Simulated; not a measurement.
# Zn2N3: one candidate structure, part 2 of 3

Aim: relax Zn2N3 from this start, corundum type (R-3c, No. 167), and see where it ends.

DFT PBE, scalar-relativistic, plane waves, PAW. The steps go on from the part before.

**4. Relaxing cell and atoms**

Input file input.yaml:

```yaml
crystal:
  lattice:
    - [2.6388631919, 1.5235483742, 4.3439383012]
    - [-2.6388631919, 1.5235483742, 4.3439383012]
    - [0.0, -3.0470967484, 4.3439383012]
  atoms:
    - { symbol: Zn, position: [0.3574948708, 0.3574948708, 0.3574948708] }
    - { symbol: Zn, position: [0.1425051292, 0.1425051292, 0.1425051292] }
    - { symbol: Zn, position: [0.6425051292, 0.6425051292, 0.6425051292] }
    - { symbol: Zn, position: [0.8574948708, 0.8574948708, 0.8574948708] }
    - { symbol: "N", position: [0.5509555733, 0.9490444267, 0.25] }
    - { symbol: "N", position: [0.25, 0.5509555733, 0.9490444267] }
    - { symbol: "N", position: [0.9490444267, 0.25, 0.5509555733] }
    - { symbol: "N", position: [0.4490444267, 0.0509555733, 0.75] }
    - { symbol: "N", position: [0.75, 0.4490444267, 0.0509555733] }
    - { symbol: "N", position: [0.0509555733, 0.75, 0.4490444267] }
basis:
  ecutwfc: 420
kpoints:
  mp_grid: { grid: [12, 12, 12] }
hamiltonian:
  xc: pbe
scf:
  occupations: { method: gaussian, width: 0.1 }
output:
  forces: true
  stress: true
  eigenvalues: true
relax:
  adjacent_minimum: "off"
  f_tol: 0.01
  max_steps: 80
  cell: { stress_tol: 0.05 }
```

Command:

```sh
dft run input.yaml --threads 1 --pin off --max-ram 2560MiB --backend cpu --events-out ev --progress --plain --runs-dir out
```

Log:

```text
Warning: RAYON_NUM_THREADS=1 ignored (pool sized by the plan → 1); use --threads N
[... 9 set-up lines as earlier in the session ...]
Crystal: 10 atoms, lattice volume = 104.787 Å³
Basis set: ecut = 420 eV, 2085 PW (Γ), exchange–correlation on 72×72×72 points (8 copies of the dense FFT grid, shifted against one another)
Bands: 49, of which v1, the nominal top of the filled ones, is band 39 counted from 1 (38 counted from 0)
[... 1 set-up line as earlier in the session ...]
Space group: R-3c (ITA 167), of the structure as read, at distance tolerance 4.7e-5 Å
k-points: 189 of 1728
[... 8 set-up lines as earlier in the session ...]
SCF iter   1: F=—  HF=-15565.349294 eV  |F-HF|=—  |Δ(HF+E_count)|=         —  Δρ=8.27e-3  dr2=2.71e-2  ethr=1.77e-3  ⟨swp⟩=6.5  Hψ=35641  notcnv=0  defer=30
preconditioner: auto → Kerker (q_TF=auto, 2.597 Å⁻¹)  [metal: Δε(μ)=0.002 eV  Ē_g=10.796 eV  σ=0.100 eV  W_gap=0.01  n_scr=26 (ndim 8)  ℏωp=32.0 eV  f_vac=0.000  D(μ)=5.73/eV (n_scr^D=58)]
SCF iter   2: F=—  HF=-15565.346547 eV  |F-HF|=—  |Δ(HF+E_count)|=   2.75e-3  Δρ=3.54e-3  dr2=5.52e-3  ethr=3.48e-5  ⟨swp⟩=2.0  Hψ=14703  notcnv=0  defer=49
SCF iter   3: F=—  HF=-15565.345525 eV  |F-HF|=—  |Δ(HF+E_count)|=   1.02e-3  Δρ=7.86e-4  dr2=5.75e-4  ethr=7.08e-6  ⟨swp⟩=2.0  Hψ=16131  notcnv=0  defer=49
SCF iter   4: F=—  HF=-15565.345385 eV  |F-HF|=—  |Δ(HF+E_count)|=   1.39e-4  Δρ=3.21e-4  dr2=7.21e-5  ethr=7.37e-7  ⟨swp⟩=2.0  Hψ=12586  notcnv=0  defer=49
SCF iter   5: F=—  HF=-15565.345365 eV  |F-HF|=—  |Δ(HF+E_count)|=   2.00e-5  Δρ=8.03e-5  dr2=5.29e-6  ethr=9.24e-8  ⟨swp⟩=2.4  Hψ=16538  notcnv=0  defer=49
SCF iter   6: F=—  HF=-15565.345365 eV  |F-HF|=—  |Δ(HF+E_count)|=   3.14e-8  Δρ=2.58e-5  dr2=9.24e-7  ethr=6.79e-9  ⟨swp⟩=2.8  Hψ=16785  notcnv=0  defer=49
SCF iter   7: F=—  HF=-15565.345366 eV  |F-HF|=—  |Δ(HF+E_count)|=   2.19e-7  Δρ=8.46e-6  dr2=1.37e-7  ethr=1.18e-9  ⟨swp⟩=2.8  Hψ=16448  notcnv=0  defer=49
SCF iter   8: F=-15565.345366 eV  HF=-15565.345366 eV  |F-HF|=2.69e-9  |Δ(HF+E_count)|=   3.50e-8  Δρ=2.18e-6  dr2=6.13e-9  ethr=1.28e-10  ⟨swp⟩=9.4  Hψ=36479  notcnv=0
SCF 1 converged in 8 iterations: F = -15565.345366 eV  dr2 = 6.13e-9
relax step   1: F+E_penalty+E_count = -15565.34536556 eV  Δ(F+E_penalty+E_count) = +0.000e0 eV  max|allowed force component| = 1.126e-2 eV/Å  Δτ_max = 0.0000 Å  P = +0.128 GPa  Ω = 104.787 Å³  (8 SCF iters, dr2 threshold 1.00e-7 eV, accepted)
Crystal: 10 atoms, lattice volume = 104.761 Å³
[... 2 set-up lines as earlier in the session ...]
iter 1 solved again at ethr=9.63e-8 eV; its pass at ethr=3.10e-3 eV (dr2=7.51e-5 eV) is discarded
SCF iter   1: F=—  HF=-15565.346126 eV  |F-HF|=—  |Δ(HF+E_count)|=         —  Δρ=3.93e-4  dr2=5.78e-5  ethr=9.63e-8  ⟨swp⟩=3.4  Hψ=43336  notcnv=0
preconditioner: auto → Kerker (q_TF=auto, 2.597 Å⁻¹)  [metal: Δε(μ)=0.000 eV  Ē_g=10.806 eV  σ=0.100 eV  W_gap=0.00  n_scr=26 (ndim 8)  ℏωp=32.0 eV  f_vac=0.000  D(μ)=5.76/eV (n_scr^D=58)]
SCF iter   2: F=—  HF=-15565.346096 eV  |F-HF|=—  |Δ(HF+E_count)|=   2.96e-5  Δρ=1.87e-4  dr2=1.20e-5  ethr=7.41e-8  ⟨swp⟩=2.0  Hψ=13518  notcnv=0
SCF iter   3: F=—  HF=-15565.346097 eV  |F-HF|=—  |Δ(HF+E_count)|=   5.86e-7  Δρ=5.86e-5  dr2=2.04e-6  ethr=1.54e-8  ⟨swp⟩=2.0  Hψ=16634  notcnv=0
iter 4 did not close the SCF: its close was put off for the readings that it lacked (scf_convergence_deferred on its scf_iter line)
SCF iter   4: F=-15565.346097 eV  HF=-15565.346096 eV  |F-HF|=7.53e-8  |Δ(HF+E_count)|=   2.55e-7  Δρ=1.39e-5  dr2=1.10e-7  ethr=2.61e-9  ⟨swp⟩=2.0  Hψ=13122  notcnv=0
iter 5 did not close the SCF: its close was put off for the readings that it lacked (scf_convergence_deferred on its scf_iter line)
SCF iter   5: F=-15565.346097 eV  HF=-15565.346097 eV  |F-HF|=2.48e-9  |Δ(HF+E_count)|=   1.02e-7  Δρ=3.19e-6  dr2=7.41e-9  ethr=1.41e-10  ⟨swp⟩=2.0  Hψ=15490  notcnv=0
SCF iter   6: F=-15565.346097 eV  HF=-15565.346097 eV  |F-HF|=1.80e-10  |Δ(HF+E_count)|=   3.62e-9  Δρ=6.12e-7  dr2=4.51e-10  ethr=9.50e-12  ⟨swp⟩=1.7  Hψ=27089  notcnv=0
SCF 2 converged in 6 iterations: F = -15565.346097 eV  dr2 = 4.51e-10
relax step   2: F+E_penalty+E_count = -15565.34609659 eV  Δ(F+E_penalty+E_count) = -7.310e-4 eV  max|allowed force component| = 3.088e-3 eV/Å  Δτ_max = 0.0017 Å  P = +0.105 GPa  Ω = 104.761 Å³  energy of the carried Pulay correction = +1.076e-4 eV  (6 SCF iters, dr2 threshold 2.37e-7 eV, accepted)
Crystal: 10 atoms, lattice volume = 104.784 Å³
iter 1 solved again at ethr=3.55e-7 eV; its pass at ethr=3.10e-3 eV (dr2=2.77e-4 eV) is discarded
SCF iter   1: F=—  HF=-15565.346427 eV  |F-HF|=—  |Δ(HF+E_count)|=         —  Δρ=6.78e-4  dr2=2.16e-4  ethr=3.55e-7  ⟨swp⟩=3.5  Hψ=43577  notcnv=0
preconditioner: auto → Kerker (q_TF=auto, 2.597 Å⁻¹)  [metal: Δε(μ)=0.004 eV  Ē_g=10.793 eV  σ=0.100 eV  W_gap=0.02  n_scr=26 (ndim 8)  ℏωp=32.0 eV  f_vac=0.000  D(μ)=5.76/eV (n_scr^D=58)]
SCF iter   2: F=—  HF=-15565.346404 eV  |F-HF|=—  |Δ(HF+E_count)|=   2.30e-5  Δρ=2.96e-4  dr2=3.77e-5  ethr=2.77e-7  ⟨swp⟩=2.0  Hψ=14803  notcnv=0
SCF iter   3: F=—  HF=-15565.346374 eV  |F-HF|=—  |Δ(HF+E_count)|=   3.03e-5  Δρ=1.10e-4  dr2=7.61e-6  ethr=4.84e-8  ⟨swp⟩=2.0  Hψ=16645  notcnv=0
SCF iter   4: F=—  HF=-15565.346373 eV  |F-HF|=—  |Δ(HF+E_count)|=   8.92e-7  Δρ=2.43e-5  dr2=2.99e-7  ethr=9.75e-9  ⟨swp⟩=2.0  Hψ=12673  notcnv=0
iter 5 did not close the SCF: its close was put off for the readings that it lacked (scf_convergence_deferred on its scf_iter line)
SCF iter   5: F=-15565.346373 eV  HF=-15565.346373 eV  |F-HF|=1.02e-8  |Δ(HF+E_count)|=   3.21e-7  Δρ=5.86e-6  dr2=2.19e-8  ethr=3.84e-10  ⟨swp⟩=2.0  Hψ=15597  notcnv=0
SCF iter   6: F=-15565.346373 eV  HF=-15565.346373 eV  |F-HF|=6.17e-10  |Δ(HF+E_count)|=   1.19e-8  Δρ=1.30e-6  dr2=1.24e-9  ethr=2.81e-11  ⟨swp⟩=2.1  Hψ=30289  notcnv=0
SCF 3 converged in 6 iterations: F = -15565.346373 eV  dr2 = 1.24e-9
relax step   3: F+E_penalty+E_count = -15565.34637306 eV  Δ(F+E_penalty+E_count) = -2.765e-4 eV  max|allowed force component| = 4.359e-3 eV/Å  Δτ_max = 0.0021 Å  P = -0.024 GPa  Ω = 104.784 Å³  energy of the carried Pulay correction = +1.387e-5 eV  (6 SCF iters, dr2 threshold 1.11e-7 eV, accepted)
Initial wavefunctions: pseudopotential atomic-orbital guess (no wavefunctions were taken with the density)
iter 1 solved again at ethr=9.25e-8 eV; its pass at ethr=3.10e-3 eV (dr2=7.21e-5 eV) is discarded
SCF iter   1: F=—  HF=-15565.346591 eV  |F-HF|=—  |Δ(HF+E_count)|=         —  Δρ=3.54e-5  dr2=1.07e-7  ethr=9.25e-8  ⟨swp⟩=3.0  Hψ=60682  notcnv=0
preconditioner: auto → Kerker (q_TF=auto, 2.597 Å⁻¹)  [metal: Δε(μ)=0.004 eV  Ē_g=10.791 eV  σ=0.100 eV  W_gap=0.02  n_scr=26 (ndim 8)  ℏωp=32.0 eV  f_vac=0.000  D(μ)=5.76/eV (n_scr^D=58)]
SCF iter   2: F=—  HF=-15565.346565 eV  |F-HF|=—  |Δ(HF+E_count)|=   2.63e-5  Δρ=1.89e-5  dr2=3.06e-8  ethr=1.37e-10  ⟨swp⟩=2.0  Hψ=16660  notcnv=0
SCF iter   3: F=—  HF=-15565.346565 eV  |F-HF|=—  |Δ(HF+E_count)|=   2.88e-7  Δρ=8.29e-7  dr2=2.90e-10  ethr=3.93e-11  ⟨swp⟩=2.0  Hψ=16660  notcnv=0
iter 4 did not close the SCF: its close was put off for the readings that it lacked (scf_convergence_deferred on its scf_iter line)
SCF iter   4: F=-15565.346565 eV  HF=-15565.346565 eV  |F-HF|=5.64e-11  |Δ(HF+E_count)|=  3.51e-10  Δρ=2.88e-7  dr2=6.00e-11  ethr=1.00e-12  ⟨swp⟩=3.0  Hψ=17498  notcnv=0
iter 5 did not close the SCF: its close was put off for the readings that it lacked (scf_convergence_deferred on its scf_iter line)
SCF iter   5: F=-15565.346565 eV  HF=-15565.346565 eV  |F-HF|=7.28e-12  |Δ(HF+E_count)|=  9.09e-12  Δρ=1.68e-7  dr2=1.65e-11  ethr=1.00e-12  ⟨swp⟩=1.0  Hψ=9261  notcnv=0
SCF iter   6: F=-15565.346565 eV  HF=-15565.346565 eV  |F-HF|=3.64e-12  |Δ(HF+E_count)|=  3.64e-12  Δρ=4.61e-8  dr2=3.06e-12  ethr=1.00e-12  ⟨swp⟩=3.6  Hψ=30074  notcnv=0
SCF 4 converged in 6 iterations: F = -15565.346565 eV  dr2 = 3.06e-12
relax step   4: F+E_penalty+E_count = -15565.34656495 eV  Δ(F+E_penalty+E_count) = -1.919e-4 eV  max|allowed force component| = 4.338e-3 eV/Å  Δτ_max = 0.0000 Å  P = -0.022 GPa  Ω = 104.784 Å³  stress off target by 6.73e-2 GPa  SCF on the basis re-selected at this cell (its energy is not comparable with the rows above)  (6 SCF iters)
basis re-selected at this cell: Δ(F+E_penalty+E_count) = -1.919e-4 eV, ΔP = +0.002 GPa vs the last step (what re-selecting the basis moved, of the pressure what is left beyond the Pulay correction that the steps carried, after the strain that the cell walked since its last selection, with what the two solves' SCF thresholds leave and, on support functions, any second-order correction that the steps lacked; it is no measure of the basis error at this ecutwfc). This SCF's stress stands 6.73e-2 GPa from its target on what of the cell is left free (relax.cell.stress_tol is 5.00e-2 GPa) and its largest allowed force component is 4.34e-3 eV/Å (relax.f_tol is 1.00e-2 eV/Å): not within both, so this SCF does not close the relaxation
Crystal: 10 atoms, lattice volume = 104.721 Å³
iter 1 solved again at ethr=2.65e-8 eV; its pass at ethr=3.10e-3 eV (dr2=2.07e-5 eV) is discarded
SCF iter   1: F=—  HF=-15565.346859 eV  |F-HF|=—  |Δ(HF+E_count)|=         —  Δρ=2.20e-4  dr2=1.49e-5  ethr=2.65e-8  ⟨swp⟩=3.2  Hψ=42171  notcnv=0
preconditioner: auto → Kerker (q_TF=auto, 2.598 Å⁻¹)  [metal: Δε(μ)=0.005 eV  Ē_g=10.790 eV  σ=0.100 eV  W_gap=0.03  n_scr=26 (ndim 8)  ℏωp=32.0 eV  f_vac=0.000  D(μ)=5.76/eV (n_scr^D=58)]
SCF iter   2: F=—  HF=-15565.346832 eV  |F-HF|=—  |Δ(HF+E_count)|=   2.70e-5  Δρ=1.11e-4  dr2=3.85e-6  ethr=1.92e-8  ⟨swp⟩=1.0  Hψ=9261  notcnv=0
SCF iter   3: F=—  HF=-15565.346833 eV  |F-HF|=—  |Δ(HF+E_count)|=   3.61e-7  Δρ=2.76e-5  dr2=4.91e-7  ethr=4.93e-9  ⟨swp⟩=2.8  Hψ=18242  notcnv=0
SCF iter   4: F=—  HF=-15565.346833 eV  |F-HF|=—  |Δ(HF+E_count)|=   1.14e-7  Δρ=8.48e-6  dr2=4.79e-8  ethr=6.29e-10  ⟨swp⟩=2.0  Hψ=13516  notcnv=0
iter 5 did not close the SCF: its close was put off for the readings that it lacked (scf_convergence_deferred on its scf_iter line)
SCF iter   5: F=-15565.346833 eV  HF=-15565.346833 eV  |F-HF|=2.36e-10  |Δ(HF+E_count)|=   4.37e-8  Δρ=2.40e-6  dr2=3.65e-9  ethr=6.14e-11  ⟨swp⟩=2.0  Hψ=16483  notcnv=0
SCF iter   6: F=-15565.346833 eV  HF=-15565.346833 eV  |F-HF|=5.46e-11  |Δ(HF+E_count)|=   1.46e-9  Δρ=5.04e-7  dr2=2.81e-10  ethr=4.68e-12  ⟨swp⟩=2.2  Hψ=32583  notcnv=0
SCF 5 converged in 6 iterations: F = -15565.346833 eV  dr2 = 2.81e-10
relax step   5: F+E_penalty+E_count = -15565.34683271 eV  Δ(F+E_penalty+E_count) = -2.678e-4 eV  max|allowed force component| = 1.203e-3 eV/Å  Δτ_max = 0.0012 Å  P = +0.033 GPa  Ω = 104.721 Å³  energy of the carried Pulay correction = +2.294e-4 eV  (6 SCF iters, dr2 threshold 1.13e-8 eV, accepted)
iter 1 solved again at ethr=9.16e-8 eV; its pass at ethr=3.10e-3 eV (dr2=7.15e-5 eV) is discarded
SCF iter   1: F=—  HF=-15565.346646 eV  |F-HF|=—  |Δ(HF+E_count)|=         —  Δρ=9.17e-6  dr2=7.80e-9  ethr=9.16e-8  ⟨swp⟩=3.0  Hψ=60740  notcnv=0
eigensolver tolerance schedule: the retry pair's looser diagonalisation over-reported the residual by 9156.64 of it (diagonalisation noise at 0.37 of the residual, at the tolerance the schedule requests for it); recorded, not acted on — ethr = c·dr2/N_el stays at c = 1.0e-1
SCF iter   2: F=—  HF=-15565.346620 eV  |F-HF|=—  |Δ(HF+E_count)|=   2.68e-5  Δρ=4.99e-6  dr2=2.74e-9  ethr=1.00e-11  ⟨swp⟩=2.6  Hψ=18233  notcnv=0
SCF iter   3: F=—  HF=-15565.346620 eV  |F-HF|=—  |Δ(HF+E_count)|=   1.88e-8  Δρ=9.58e-7  dr2=2.44e-10  ethr=3.52e-12  ⟨swp⟩=2.0  Hψ=16650  notcnv=0
iter 4 did not close the SCF: its close was put off for the readings that it lacked (scf_convergence_deferred on its scf_iter line)
SCF iter   4: F=-15565.346620 eV  HF=-15565.346620 eV  |F-HF|=3.64e-12  |Δ(HF+E_count)|=  4.29e-10  Δρ=2.17e-7  dr2=4.69e-11  ethr=1.00e-12  ⟨swp⟩=2.0  Hψ=13445  notcnv=0
iter 5 did not close the SCF: its close was put off for the readings that it lacked (scf_convergence_deferred on its scf_iter line)
SCF iter   5: F=-15565.346620 eV  HF=-15565.346620 eV  |F-HF|=3.64e-12  |Δ(HF+E_count)|=  2.36e-11  Δρ=7.02e-8  dr2=8.47e-12  ethr=1.00e-12  ⟨swp⟩=1.0  Hψ=9261  notcnv=0
iter 6 did not close the SCF: its close was put off for the readings that it lacked (scf_convergence_deferred on its scf_iter line)
SCF iter   6: F=-15565.346620 eV  HF=-15565.346620 eV  |F-HF|=7.28e-12  |Δ(HF+E_count)|=  1.82e-12  Δρ=3.77e-8  dr2=2.59e-12  ethr=1.00e-12  ⟨swp⟩=1.0  Hψ=9261  notcnv=0
iter 7 did not close the SCF: its close was put off for the readings that it lacked (scf_convergence_deferred on its scf_iter line)
SCF iter   7: F=-15565.346620 eV  HF=-15565.346620 eV  |F-HF|=7.28e-12  |Δ(HF+E_count)|=  7.28e-12  Δρ=1.08e-8  dr2=1.14e-13  ethr=1.00e-12  ⟨swp⟩=1.0  Hψ=9261  notcnv=0
SCF iter   8: F=-15565.346620 eV  HF=-15565.346620 eV  |F-HF|=3.64e-12  |Δ(HF+E_count)|=  5.46e-12  Δρ=2.21e-9  dr2=4.19e-15  ethr=1.00e-12  ⟨swp⟩=1.2  Hψ=19806  notcnv=0
SCF 6 converged in 8 iterations: F = -15565.346620 eV  dr2 = 4.19e-15
relax step   6: F+E_penalty+E_count = -15565.34661975 eV  Δ(F+E_penalty+E_count) = +2.130e-4 eV  max|allowed force component| = 1.240e-3 eV/Å  Δτ_max = 0.0000 Å  P = +0.031 GPa  Ω = 104.721 Å³  stress off target by 3.21e-2 GPa  SCF on the basis re-selected at this cell (its energy is not comparable with the rows above)  (8 SCF iters)
basis re-selected at this cell: Δ(F+E_penalty+E_count) = +2.130e-4 eV, ΔP = -0.003 GPa vs the last step (what re-selecting the basis moved, of the pressure what is left beyond the Pulay correction that the steps carried, after the strain that the cell walked since its last selection, with what the two solves' SCF thresholds leave and, on support functions, any second-order correction that the steps lacked; it is no measure of the basis error at this ecutwfc). This SCF's stress stands 3.21e-2 GPa from its target on what of the cell is left free (relax.cell.stress_tol is 5.00e-2 GPa) and its largest allowed force component is 1.24e-3 eV/Å (relax.f_tol is 1.00e-2 eV/Å): within both
SCF converged after 8 iterations
Free energy (F): -15565.346620 eV
Harris-Foulkes:  -15565.346620 eV  (|F-HF|=3.64e-12)
Internal energy: -15565.317818 eV  (E = F + TS)
E sigma→0 (E₀):  -15565.332219 eV
Entropy (-TS):   -0.028801 eV (-2.880 meV/atom)
Fermi energy:    8.398799 eV
--- Per-component energies (eV) ---
  E_band       = 168.900759
  E_kinetic    = 1270.346097
  E_local      = -7499.961623  (includes V_loc(G=0)·N_el)
  E_nonlocal   = 2714.690222
  E_hartree    = 2997.619055
  E_xc         = -902.816983
  E_vxc        = -657.791891  (∫ρ·V_xc dr)
  E_paw        = -8045.368059  (= ΣΔE_a)
  E_vpaw       = -1653.619144  (= ΣTr[D̂ρ^β])
  E_aug_tail   = -0.001015  (compensation charges beyond the density's cutoff)
  E_ewald      = -6099.825513
  E_smearing   = -0.028801  (= −TS)
  E_closure    = -0.000000  (closes the sum)
  Σ components = -15565.346620   (vs F -15565.346620, Δ=0.00e0)
--- Forces (eV/Å), atoms counted from 1 ---
  atom   1  Zn    -0.00000000    -0.00000000     0.00055887
  atom   2  Zn    -0.00000000    -0.00000000    -0.00055887
  atom   3  Zn     0.00000000     0.00000000    -0.00055887
  atom   4  Zn     0.00000000     0.00000000     0.00055887
  atom   5  N      0.00123994     0.00000000     0.00000000
  atom   6  N     -0.00061997     0.00107382    -0.00000000
  atom   7  N     -0.00061997    -0.00107382     0.00000000
  atom   8  N     -0.00123994    -0.00000000     0.00000000
  atom   9  N      0.00061997    -0.00107382     0.00000000
  atom  10  N      0.00061997     0.00107382    -0.00000000
  max |Σ_I F_I| component: 3.47e-17 eV/Å
--- Stress (GPa, compression-positive) ---
        0.032065      -0.000000       0.000000
       -0.000000       0.032065      -0.000000
        0.000000      -0.000000       0.027910
  P = ⅓ Tr σ = 0.0307 GPa (0.307 kbar)
--- Band table (eV; the first three rows and the last of 189) ---
  k-point 0: bands = ["-7.5908", "-4.9232", "-4.9232", "-4.7381", "-4.7381", "-4.5424", "1.0540", "1.2020", "1.2020", "1.3882", "1.3882", "1.6680", "1.7363", "1.7363", "1.7795", "1.7795", "1.8543", "2.1070", "2.1070", "2.2718", "2.2718", "2.3246", "2.3408", "2.3408", "2.9005", "2.9005", "2.9886", "3.4628", "4.1035", "4.1035", "5.1071", "5.5532", "5.6293", "5.7905", "5.7905", "8.4627", "8.4627", "8.8158", "8.8158", "9.1589", "9.1589", "9.1779", "9.2529", "9.2529", "14.1131", "15.8415", "16.5938", "17.4572", "19.4437"]
  k-point 1: bands = ["-7.5551", "-4.9892", "-4.9311", "-4.7479", "-4.7285", "-4.5394", "1.0493", "1.2032", "1.2069", "1.3995", "1.4161", "1.6611", "1.7070", "1.7199", "1.7491", "1.7804", "1.9166", "2.0931", "2.1038", "2.2546", "2.2685", "2.2764", "2.3488", "2.3940", "2.8205", "2.8891", "2.9932", "3.5043", "4.0575", "4.2527", "4.9580", "5.5282", "5.7809", "5.9443", "5.9969", "8.2696", "8.3482", "8.6422", "8.8431", "9.1536", "9.1584", "9.1587", "9.2132", "9.3438", "14.2600", "15.9539", "16.5716", "17.3891", "19.2471"]
  k-point 2: bands = ["-7.4495", "-5.1680", "-4.9490", "-4.7785", "-4.7056", "-4.5381", "1.0386", "1.2134", "1.2203", "1.4283", "1.4797", "1.6294", "1.6409", "1.6640", "1.7335", "1.7925", "2.0285", "2.0452", "2.0972", "2.2051", "2.2609", "2.2655", "2.3626", "2.4379", "2.6648", "2.8529", "3.0438", "3.5789", "3.9608", "4.5863", "4.7748", "5.6186", "6.1034", "6.2580", "6.4095", "7.8022", "8.0573", "8.2885", "8.8758", "9.0814", "9.0952", "9.1469", "9.1914", "9.4050", "14.6492", "16.2510", "16.5196", "17.2018", "18.8535"]
  k-point 188: bands = ["-6.3678", "-6.3678", "-4.8547", "-4.8547", "-4.8547", "-4.8547", "1.3644", "1.3644", "1.4565", "1.4565", "1.4565", "1.4565", "1.5724", "1.5724", "1.5724", "1.5724", "2.2182", "2.2182", "2.2182", "2.2182", "2.4034", "2.4034", "2.4427", "2.4427", "2.4427", "2.4427", "3.1650", "3.1650", "5.7474", "5.7474", "5.7474", "5.7474", "5.8778", "5.8778", "6.7800", "6.7800", "7.9925", "7.9925", "7.9925", "7.9925", "8.9764", "8.9764", "8.9764", "8.9764", "16.0665", "16.0665", "17.5642", "17.5642", "18.1793"]
--- Relaxed structure (4 steps of the walk, 4 accepted, 2 SCFs on fresh bases) ---
  F+E_penalty+E_count = -15565.34661975 eV   max|allowed force component| = 1.240e-3 eV/Å   (the final SCF, on the basis selected at the relaxed cell)
  cell:  # Å, volume = 104.7211 Å³
    - [2.647715473946333, 1.5286592416204532, 4.312221251496824]
    - [-2.647715473946333, 1.5286592416204532, 4.312221251496824]
    - [9.996433748790465e-34, -3.0573184832409064, 4.312221251496824]
  atoms:
    - { symbol: Zn, position: [0.3578786374546674, 0.3578786374546674, 0.3578786374546674] }
    - { symbol: Zn, position: [0.14212136254533278, 0.14212136254533278, 0.14212136254533278] }
    - { symbol: Zn, position: [0.642121362545333, 0.642121362545333, 0.642121362545333] }
    - { symbol: Zn, position: [0.8578786374546676, 0.8578786374546676, 0.8578786374546676] }
    - { symbol: N, position: [0.5511291856559271, 0.9488708143440733, 0.25000000000000006] }
    - { symbol: N, position: [0.2500000000000002, 0.5511291856559271, 0.9488708143440734] }
    - { symbol: N, position: [0.9488708143440734, 0.25000000000000017, 0.551129185655927] }
    - { symbol: N, position: [0.4488708143440733, 0.051129185655927, 0.7500000000000002] }
    - { symbol: N, position: [0.7500000000000002, 0.4488708143440734, 0.051129185655927] }
    - { symbol: N, position: [0.051129185655927, 0.7500000000000002, 0.44887081434407333] }
```

It took 7.4 min on 1 thread of Arm Neoverse V1, shared host; peak memory 0.88 GiB.

Relaxation path:

| step | E - E(step 1) (eV/cell) | largest force component (eV/Å) | pressure (GPa) | volume (Å³) |
| --- | --- | --- | --- | --- |
| 1 | 0.0000 | 0.0113 | 0.13 | 104.79 |
| 2 | -0.0007 | 0.0031 | 0.10 | 104.76 |
| 3 | -0.0010 | 0.0044 | -0.02 | 104.78 |
| 4 | -0.0012 | 0.0043 | -0.02 | 104.78 |
| 5 | -0.0015 | 0.0012 | 0.03 | 104.72 |
| 6 | -0.0013 | 0.0012 | 0.03 | 104.72 |

Step 1 is the start. Steps 4, 6 each repeat the geometry before them on a plane-wave basis chosen anew, so the energy can jump there without any move.

Lengths and angles in the start's conventional setting:

|  | before | after | change |
| --- | --- | --- | --- |
| a (Å) | 5.278 | 5.295 | +0.3 % |
| b (Å) | 5.278 | 5.295 | +0.3 % |
| c (Å) | 13.032 | 12.937 | -0.7 % |
| volume (Å³/atom) | 10.48 | 10.47 | -0.1 % |
| shortest distance (Å) | 2.005 | 2.006 | +0.1 % |
| space group (0.01 Å) | R-3c | R-3c | same |

The run keeps the 12 symmetry operations of the start, so it could not have lowered the symmetry.

[end of part 2 of 3]
